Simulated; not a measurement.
# BFH₃NSi with the probe H2O: a probe moved round a molecule

Aim: map the energy of BFH₃NSi (SMILES FB1N[SiH2]1) with the probe H2O over two coordinates, and find its wells, ridges and stiffness.

The runs use an electronic-structure code; RKS B3LYP-D4/def2-SVPD.

**1. Where the work starts**

7 atoms, charge 0, spin multiplicity 1.

Atoms are counted from 1 here; the program's logs count them from 0.

Bond lengths: F1–B2 1.337 Å, B2–N3 1.387 Å, B2–Si4 1.948 Å, N3–Si4 1.817 Å, N3–H5 1.023 Å, Si4–H6 1.504 Å, Si4–H7 1.504 Å. Angles: F1–B2–N3 136.6°, F1–B2–Si4 160.0°, N3–B2–Si4 63.4°, B2–N3–Si4 73.5°, B2–N3–H5 140.9°, Si4–N3–H5 145.6°, B2–Si4–N3 43.1°, B2–Si4–H6 125.7°, B2–Si4–H7 124.9°, N3–Si4–H6 114.5°, N3–Si4–H7 114.6°, H6–Si4–H7 109.4°.

Coordinates:

```
atom    x (Å)    y (Å)    z (Å)
  F1  -0.8886  -2.1598   0.8215
  B2  -0.4290  -0.9865   0.3745
  N3   0.7494  -0.5118  -0.1823
 Si4  -0.3772   0.9092  -0.0702
  H5   1.6841  -0.8285  -0.4525
  H6  -0.7590   1.5098  -1.3951
  H7   0.0817   1.9995   0.8582
```

This geometry comes from a loose relaxation at PBE in a small basis, which is not shown.

**2. Geometry optimisation**

input.yaml reads:

```yaml
crystal:
  periodic: [false, false, false]
  atoms:
    - { symbol: F, position_ang: [-0.888567, -2.159806, 0.821506] }
    - { symbol: B, position_ang: [-0.428992, -0.986462, 0.374525] }
    - { symbol: "N", position_ang: [0.749432, -0.511799, -0.182254] }
    - { symbol: Si, position_ang: [-0.377236, 0.909207, -0.070167] }
    - { symbol: H, position_ang: [1.684127, -0.82852, -0.452479] }
    - { symbol: H, position_ang: [-0.75902, 1.509834, -1.395076] }
    - { symbol: H, position_ang: [0.081657, 1.999545, 0.858245] }
basis:
  gaussian: { orbitals: def2-SVPD }
hamiltonian:
  xc: { name: B3LYP }
  dispersion: d4
output:
  forces: true
relax:
  f_tol: 0.003
  max_steps: 120
```

On the command line:

```sh
dft run input.yaml --threads 1 --pin off --max-ram 2560MiB --backend cpu --events-out ev --progress --plain --runs-dir out
```

Standard output, shortened:

```text
Warning: RAYON_NUM_THREADS=1 ignored (pool sized by the plan → 1); use --threads N
[...]
Functional definition: B3LYP
[...]
948 factors; their error is unknown
[...]
mean field -12805.83541745 eV, -470.6057714842 hartree, gradient 4.1e-5 eV, S^2 0.000000; 0 other end points of the search recorded, 0 dependent functions left out
[...]
reference -12805.83568102 eV, -470.6057811702 hartree; 19, 19 occupied and 92, 92 virtual orbitals, 948 factors
relax step   1: F+E_penalty+E_count = -12806.02885828 eV  Δ(F+E_penalty+E_count) = +0.000e0 eV  max|allowed force component| = 3.440e-1 eV/Å  Δτ_max = 0.0000 Å  (28 SCF iters, accepted)
[...]
relax step   5: F+E_penalty+E_count = -12806.04034665 eV  Δ(F+E_penalty+E_count) = -8.523e-5 eV  max|allowed force component| = 8.388e-3 eV/Å  Δτ_max = 0.0027 Å  (33 SCF iters, accepted)
[...]
relax step   6: F+E_penalty+E_count = -12806.04035098 eV  Δ(F+E_penalty+E_count) = -4.325e-6 eV  max|allowed force component| = 2.990e-3 eV/Å  Δτ_max = 0.0006 Å  (21 SCF iters, accepted)
948 factors; their error is unknown
[...]
mean field -12805.84634054 eV, -470.6061729005 hartree, gradient 5.5e-5 eV, S^2 0.000000; 1 other end points of the search recorded, 0 dependent functions left out
[...]
reference -12805.84660309 eV, -470.6061825490 hartree; 19, 19 occupied and 92, 92 virtual orbitals, 948 factors
Total energy: -12806.04061353 eV, -470.6133123010 hartree
Atom 0 at    -0.879263    -2.150806     0.806351 Å, force     0.000888    -0.001100    -0.000069 eV/Å
Atom 1 at    -0.427283    -0.978071     0.374009 Å, force    -0.002990     0.001597     0.000538 eV/Å
Atom 2 at     0.747001    -0.505224    -0.174292 Å, force     0.001701    -0.002553     0.000466 eV/Å
Atom 3 at    -0.365567     0.907199    -0.070212 Å, force     0.001258     0.000651    -0.000502 eV/Å
Atom 4 at     1.667846    -0.832659    -0.448005 Å, force     0.000050     0.000984    -0.000559 eV/Å
Atom 5 at    -0.760129     1.497398    -1.379539 Å, force    -0.000372     0.000220     0.000226 eV/Å
Atom 6 at     0.078796     1.994162     0.845987 Å, force    -0.000534     0.000202    -0.000101 eV/Å
Dipole moment:     0.272059     0.215974    -0.150709 e Å
```

Run time: 14 s. Hardware: 1 thread of Intel Xeon 6975P-C (Granite Rapids), shared host; peak memory 0.21 GiB.

Relaxation path:

```
step  energy from step 1 (eV)  largest force component (eV/Å)
   1                   0.0000                          0.3440
   2                  -0.0097                          0.1158
   3                  -0.0113                          0.0422
   4                  -0.0114                          0.0613
   5                  -0.0115                          0.0084
   6                  -0.0115                          0.0030
```

Bond lengths before and after, largest changes first:

```
  bond  before (Å)  after (Å)  change (Å)
N3–Si4       1.817      1.801      -0.016
Si4–H6       1.504      1.489      -0.015
Si4–H7       1.504      1.489      -0.014
B2–Si4       1.948      1.938      -0.010
 N3–H5       1.023      1.015      -0.008
 F1–B2       1.337      1.329      -0.008
 B2–N3       1.387      1.380      -0.008
```

**3. The part H2O alone**

input.yaml reads:

```yaml
crystal:
  periodic: [false, false, false]
  atoms:
    - { symbol: O, position_ang: [0.0, 0.0, -0.00315] }
    - { symbol: H, position_ang: [0.768782, 0.0, 0.591575] }
    - { symbol: H, position_ang: [-0.768782, 0.0, 0.591575] }
basis:
  gaussian: { orbitals: def2-SVPD }
hamiltonian:
  xc: { name: B3LYP }
  dispersion: d4
output:
  forces: true
relax:
  f_tol: 0.003
  max_steps: 120
```

On the command line:

```sh
dft run input.yaml --threads 1 --pin off --max-ram 2560MiB --backend cpu --events-out ev --progress --plain --runs-dir out
```

Standard output, shortened:

```text
Warning: RAYON_NUM_THREADS=1 ignored (pool sized by the plan → 1); use --threads N
[...]
[... 1 set-up line as earlier in the session ...]
[...]
313 factors; their error is unknown
[...]
mean field -2078.41317586 eV, -76.3802754139 hartree, gradient 1.8e-5 eV, S^2 0.000000; 0 other end points of the search recorded, 0 dependent functions left out
[...]
reference -2078.41334961 eV, -76.3802817989 hartree; 5, 5 occupied and 34, 34 virtual orbitals, 313 factors
relax step   1: F+E_penalty+E_count = -2078.42168093 eV  Δ(F+E_penalty+E_count) = +0.000e0 eV  max|allowed force component| = 5.126e-1 eV/Å  Δτ_max = 0.0000 Å  (22 SCF iters, accepted)
[...]
relax step   3: F+E_penalty+E_count = -2078.42480814 eV  Δ(F+E_penalty+E_count) = -3.449e-4 eV  max|allowed force component| = 2.203e-2 eV/Å  Δτ_max = 0.0023 Å  (27 SCF iters, accepted)
[...]
relax step   4: F+E_penalty+E_count = -2078.42485373 eV  Δ(F+E_penalty+E_count) = -4.559e-5 eV  max|allowed force component| = 6.079e-4 eV/Å  Δτ_max = 0.0015 Å  (22 SCF iters, accepted)
313 factors; their error is unknown
mean field -2078.41640372 eV, -76.3803940354 hartree, gradient 7.7e-6 eV, S^2 0.000000; 1 other end points of the search recorded, 0 dependent functions left out
[...]
reference -2078.41657754 eV, -76.3804004233 hartree; 5, 5 occupied and 34, 34 virtual orbitals, 313 factors
Total energy: -2078.42502755 eV, -76.3807109555 hartree
Atom 0 at     0.000000    -0.000000     0.003630 Å, force     0.000000    -0.000000     0.000608 eV/Å
Atom 1 at     0.766786     0.000000     0.588185 Å, force    -0.000281     0.000000    -0.000304 eV/Å
Atom 2 at    -0.766786     0.000000     0.588185 Å, force     0.000281     0.000000    -0.000304 eV/Å
Dipole moment:     0.000000     0.000000     0.391612 e Å
```

Run time: 0.82 s. Hardware: 1 thread of Intel Xeon 6975P-C (Granite Rapids), shared host; peak memory 0.09 GiB.

Energy and force along the way:

```
step  energy from step 1 (eV)  largest force component (eV/Å)
   1                   0.0000                          0.5126
   2                  -0.0028                          0.1753
   3                  -0.0031                          0.0220
   4                  -0.0032                          0.0006
```

Bonds that changed most:

```
 bond  before (Å)  after (Å)  change (Å)
O1–H2       0.972      0.964      -0.008
O1–H3       0.972      0.964      -0.008
```

**4. The grid**

The probe is moved over a plane parallel to the molecule's main plane, 4.31 Å above it (x and y are the axes of that plane, centred on the molecule).

First coordinate, x of the probe's O atom: 13 values from −3.78 Å. Second coordinate, y of the probe's O atom: 11 values from −3.15 Å.

Nothing else is relaxed (molecule and probe rigid, the probe upright with O nearest the plane). Energies count from molecule and probe far apart, each relaxed in its own basis (no counterpoise correction). Points are written as (first, second).

The probe H2O moves over a plane: parallel to the molecule's main plane, 4.31 Å above it. The molecule is turned into the frame of its main axes, as the inputs below show.

Below, 3 of the grid's runs; all are launched alike.

**5. The run at (−3.78 Å, 2.52 Å)**

input.yaml reads:

```yaml
crystal:
  periodic: [false, false, false]
  atoms:
    - { symbol: F, position_ang: [1.691245, 0.213068, -1.6e-05] }
    - { symbol: B, position_ang: [0.366298, 0.108061, 2.9e-05] }
    - { symbol: "N", position_ang: [-0.549993, -0.923235, -6.0e-06] }
    - { symbol: Si, position_ang: [-1.507549, 0.602106, -8.0e-06] }
    - { symbol: H, position_ang: [-0.583224, -1.937623, -0.000337] }
    - { symbol: H, position_ang: [-2.340168, 0.824376, 1.214773] }
    - { symbol: H, position_ang: [-2.339927, 0.824466, -1.214946] }
    - { symbol: O, position_ang: [-3.78, 2.52, 4.31] }
    - { symbol: H, position_ang: [-4.546786, 2.52, 4.894554] }
    - { symbol: H, position_ang: [-3.013214, 2.52, 4.894554] }
basis:
  gaussian: { orbitals: def2-SVPD }
hamiltonian:
  xc: { name: B3LYP }
  dispersion: d4
output:
  forces: true
```

On the command line:

```sh
dft run input.yaml --threads 1 --pin off --max-ram 2560MiB --backend cpu --events-out ev --progress --plain --runs-dir out
```

Standard output, shortened:

```text
Warning: RAYON_NUM_THREADS=1 ignored (pool sized by the plan → 1); use --threads N
[...]
[... 1 set-up line as earlier in the session ...]
[...]
1261 factors; their error is unknown
[...]
mean field -14884.26965692 eV, -546.9868209714 hartree, gradient 1.9e-5 eV, S^2 0.000000; 0 other end points of the search recorded, 0 dependent functions left out
[...]
reference -14884.27001639 eV, -546.9868341819 hartree; 24, 24 occupied and 126, 126 virtual orbitals, 1261 factors
Total energy: -14884.47707982 eV, -546.9944436225 hartree
Atom 0 at     1.691245     0.213068    -0.000016 Å, force     0.041986    -0.007758     0.002630 eV/Å
Atom 1 at     0.366298     0.108061     0.000029 Å, force    -0.050592     0.010112    -0.013534 eV/Å
Atom 2 at    -0.549993    -0.923235    -0.000006 Å, force     0.033886    -0.031782    -0.008233 eV/Å
Atom 3 at    -1.507549     0.602106    -0.000008 Å, force    -0.061879     0.034833     0.064781 eV/Å
Atom 4 at    -0.583224    -1.937623    -0.000337 Å, force    -0.001542     0.001175     0.001891 eV/Å
Atom 5 at    -2.340168     0.824376     1.214773 Å, force     0.021361     0.000625    -0.018699 eV/Å
Atom 6 at    -2.339927     0.824466    -1.214946 Å, force     0.012369    -0.002084    -0.017546 eV/Å
Atom 7 at    -3.780000     2.520000     4.310000 Å, force     0.001306    -0.009375    -0.005259 eV/Å
Atom 8 at    -4.546786     2.520000     4.894554 Å, force    -0.001335     0.002640    -0.002365 eV/Å
Atom 9 at    -3.013214     2.520000     4.894554 Å, force     0.004440     0.001614    -0.003665 eV/Å
Dipole moment:    -0.341679    -0.192880     0.408822 e Å
```

Wall time 3.5 s (1 thread of Intel Xeon 6975P-C (Granite Rapids), shared host); peak memory 0.31 GiB.

That is −1.10 kJ/mol from the zero.

**6. Grid point (3.15 Å, 2.52 Å)**

input.yaml, as its differences from that of step 5:

```diff
@@ -10,5 +10,5 @@
     - { symbol: H, position_ang: [-2.339927, 0.824466, -1.214946] }
-    - { symbol: O, position_ang: [-3.78, 2.52, 4.31] }
-    - { symbol: H, position_ang: [-4.546786, 2.52, 4.894554] }
-    - { symbol: H, position_ang: [-3.013214, 2.52, 4.894554] }
+    - { symbol: O, position_ang: [3.15, 2.52, 4.31] }
+    - { symbol: H, position_ang: [2.383214, 2.52, 4.894554] }
+    - { symbol: H, position_ang: [3.916786, 2.52, 4.894554] }
 basis:
```

On the command line:

```sh
dft run input.yaml --threads 1 --pin off --max-ram 2560MiB --backend cpu --events-out ev --progress --plain --runs-dir out
```

Standard output, shortened:

```text
Warning: RAYON_NUM_THREADS=1 ignored (pool sized by the plan → 1); use --threads N
[...]
[... 1 set-up line as earlier in the session ...]
[...]
1261 factors; their error is unknown
[...]
mean field -14884.24982151 eV, -546.9860920338 hartree, gradient 1.9e-5 eV, S^2 0.000000; 0 other end points of the search recorded, 0 dependent functions left out
[...]
reference -14884.25018811 eV, -546.9861055059 hartree; 24, 24 occupied and 126, 126 virtual orbitals, 1261 factors
Total energy: -14884.45492843 eV, -546.9936295739 hartree
Atom 0 at     1.691245     0.213068    -0.000016 Å, force    -0.052902    -0.007675    -0.013514 eV/Å
Atom 1 at     0.366298     0.108061     0.000029 Å, force     0.077148     0.023334     0.012286 eV/Å
Atom 2 at    -0.549993    -0.923235    -0.000006 Å, force    -0.026825    -0.017017    -0.001316 eV/Å
Atom 3 at    -1.507549     0.602106    -0.000008 Å, force     0.018401     0.000842    -0.005351 eV/Å
Atom 4 at    -0.583224    -1.937623    -0.000337 Å, force     0.002008     0.001803     0.001469 eV/Å
Atom 5 at    -2.340168     0.824376     1.214773 Å, force    -0.007767    -0.001096     0.002224 eV/Å
Atom 6 at    -2.339927     0.824466    -1.214946 Å, force    -0.007919    -0.001282     0.000702 eV/Å
Atom 7 at     3.150000     2.520000     4.310000 Å, force    -0.005654     0.001264     0.010335 eV/Å
Atom 8 at     2.383214     2.520000     4.894554 Å, force     0.001071     0.000516    -0.002923 eV/Å
Atom 9 at     3.916786     2.520000     4.894554 Å, force     0.002438    -0.000688    -0.003913 eV/Å
Dipole moment:    -0.298628    -0.203032     0.391324 e Å
```

Run time: 3.5 s. Hardware: 1 thread of Intel Xeon 6975P-C (Granite Rapids), shared host; peak memory 0.31 GiB.

That is 1.03 kJ/mol from the zero.

**7. The run at (−0.63 Å, 0.00 Å)**

input.yaml, as its differences from that of step 6:

```diff
@@ -10,5 +10,5 @@
     - { symbol: H, position_ang: [-2.339927, 0.824466, -1.214946] }
-    - { symbol: O, position_ang: [3.15, 2.52, 4.31] }
-    - { symbol: H, position_ang: [2.383214, 2.52, 4.894554] }
-    - { symbol: H, position_ang: [3.916786, 2.52, 4.894554] }
+    - { symbol: O, position_ang: [-0.63, 0.0, 4.31] }
+    - { symbol: H, position_ang: [-1.396786, 0.0, 4.894554] }
+    - { symbol: H, position_ang: [0.136786, 0.0, 4.894554] }
 basis:
```

On the command line:

```sh
dft run input.yaml --threads 1 --pin off --max-ram 2560MiB --backend cpu --events-out ev --progress --plain --runs-dir out
```

Standard output, shortened:

```text
Warning: RAYON_NUM_THREADS=1 ignored (pool sized by the plan → 1); use --threads N
[...]
[... 1 set-up line as earlier in the session ...]
[...]
1261 factors; their error is unknown
[...]
mean field -14884.27682016 eV, -546.9870842158 hartree, gradient 2.4e-5 eV, S^2 0.000000; 0 other end points of the search recorded, 0 dependent functions left out
[...]
reference -14884.27714796 eV, -546.9870962620 hartree; 24, 24 occupied and 126, 126 virtual orbitals, 1261 factors
Total energy: -14884.49808013 eV, -546.9952153695 hartree
Atom 0 at     1.691245     0.213068    -0.000016 Å, force     0.043444    -0.000578    -0.002460 eV/Å
Atom 1 at     0.366298     0.108061     0.000029 Å, force    -0.070522    -0.010326     0.026953 eV/Å
Atom 2 at    -0.549993    -0.923235    -0.000006 Å, force     0.012677     0.013866    -0.063923 eV/Å
Atom 3 at    -1.507549     0.602106    -0.000008 Å, force     0.019956    -0.018849     0.089395 eV/Å
Atom 4 at    -0.583224    -1.937623    -0.000337 Å, force    -0.001078     0.012488     0.031823 eV/Å
Atom 5 at    -2.340168     0.824376     1.214773 Å, force     0.002434     0.005020    -0.019041 eV/Å
Atom 6 at    -2.339927     0.824466    -1.214946 Å, force    -0.006380    -0.002618    -0.024792 eV/Å
Atom 7 at    -0.630000     0.000000     4.310000 Å, force    -0.006460    -0.005613    -0.011177 eV/Å
Atom 8 at    -1.396786     0.000000     4.894554 Å, force    -0.000493     0.004422    -0.011994 eV/Å
Atom 9 at     0.136786     0.000000     4.894554 Å, force     0.006422     0.002187    -0.014784 eV/Å
Dipole moment:    -0.310757    -0.207767     0.433850 e Å
```

Run time: 4.1 s. Hardware: 1 thread of Intel Xeon 6975P-C (Granite Rapids), shared host; peak memory 0.32 GiB.

That is −3.13 kJ/mol from the zero.

**8. All points together**

143 points were computed. Energies in kJ/mol, from molecule and probe far apart, each relaxed in its own basis (no counterpoise correction):

```tsv
y of the probe's O atom (Å) ↓, x of the probe's O atom (Å) →	−3.78	−3.15	−2.52	−1.89	−1.26	−0.63	0.00	0.63	1.26	1.89	2.52	3.15	3.78
3.15	−0.83	−1.00	−1.10	−1.11	−1.02	−0.84	−0.57	−0.22	0.16	0.53	0.80	0.95	0.99
2.52	−1.10	−1.35	−1.52	−1.55	−1.49	−1.33	−1.02	−0.60	−0.09	0.42	0.81	1.03	1.09
1.89	−1.43	−1.74	−1.93	−2.03	−2.05	−1.94	−1.64	−1.13	−0.47	0.23	0.78	1.08	1.17
1.26	−1.71	−2.04	−2.24	−2.42	−2.58	−2.57	−2.29	−1.72	−0.91	−0.03	0.68	1.08	1.20
0.63	−1.79	−2.14	−2.38	−2.65	−2.94	−3.02	−2.78	−2.20	−1.30	−0.28	0.55	1.02	1.18
0.00	−1.67	−2.06	−2.39	−2.72	−3.02	−3.13	−2.96	−2.43	−1.52	−0.47	0.40	0.92	1.11
−0.63	−1.50	−1.90	−2.29	−2.61	−2.86	−2.95	−2.82	−2.36	−1.55	−0.57	0.26	0.77	0.99
−1.26	−1.36	−1.73	−2.08	−2.38	−2.59	−2.65	−2.51	−2.12	−1.43	−0.60	0.13	0.61	0.84
−1.89	−1.26	−1.58	−1.90	−2.16	−2.34	−2.37	−2.21	−1.85	−1.28	−0.59	0.02	0.45	0.67
−2.52	−1.17	−1.46	−1.74	−1.99	−2.14	−2.14	−1.98	−1.64	−1.14	−0.58	−0.07	0.30	0.52
−3.15	−1.07	−1.33	−1.59	−1.81	−1.94	−1.94	−1.78	−1.47	−1.04	−0.57	−0.15	0.18	0.38
```

The dipole moment (D) at each point:

```tsv
y of the probe's O atom (Å) ↓, x of the probe's O atom (Å) →	−3.78	−3.15	−2.52	−1.89	−1.26	−0.63	0.00	0.63	1.26	1.89	2.52	3.15	3.78
3.15	2.69	2.70	2.70	2.69	2.67	2.64	2.61	2.59	2.58	2.57	2.56	2.56	2.57
2.52	2.72	2.74	2.74	2.73	2.70	2.66	2.63	2.60	2.58	2.56	2.56	2.56	2.56
1.89	2.75	2.78	2.79	2.77	2.73	2.69	2.65	2.61	2.58	2.56	2.55	2.55	2.56
1.26	2.78	2.82	2.83	2.81	2.77	2.72	2.67	2.62	2.59	2.57	2.55	2.55	2.55
0.63	2.79	2.83	2.85	2.83	2.79	2.74	2.69	2.64	2.60	2.57	2.56	2.55	2.55
0.00	2.79	2.83	2.85	2.84	2.80	2.75	2.70	2.65	2.61	2.58	2.56	2.55	2.56
−0.63	2.77	2.81	2.83	2.82	2.79	2.75	2.71	2.66	2.62	2.59	2.57	2.56	2.56
−1.26	2.75	2.78	2.80	2.79	2.78	2.74	2.71	2.67	2.63	2.60	2.58	2.57	2.56
−1.89	2.73	2.75	2.77	2.77	2.75	2.73	2.70	2.66	2.63	2.60	2.58	2.57	2.57
−2.52	2.71	2.73	2.74	2.74	2.73	2.72	2.69	2.66	2.63	2.61	2.59	2.58	2.58
−3.15	2.70	2.71	2.72	2.72	2.71	2.70	2.68	2.66	2.63	2.61	2.60	2.59	2.59
```

**9. Outcome**

| quantity | value |
| --- | --- |
| lowest point | (−0.63 Å, 0.00 Å), −3.13 kJ/mol |
| highest computed point | (3.78 Å, 1.26 Å), 4.33 kJ/mol above the lowest |
| dipole moment (D) | 2.55 at (3.15 Å, 1.26 Å) to 2.85 at (−2.52 Å, 0.63 Å); 2.75 at the lowest point |
| time for the whole task | 9.4 min on 1 thread, shared host |

**Reading.** The lowest computed point is at (−0.63 Å, 0.00 Å), −3.13 kJ/mol from molecule and probe far apart, each relaxed in its own basis (no counterpoise correction). The grid is coarse, so the true minimum lies between grid points and may sit elsewhere than the lowest one. It is the only kind of minimum in the scanned range. The highest computed point, (3.78 Å, 1.26 Å), lies 4.33 kJ/mol above the lowest. Near the minimum the curvatures are about 0.0068 and 0.009 eV/Å² along the soft and the stiff direction. Without a counterpoise correction the wells come out somewhat too deep.
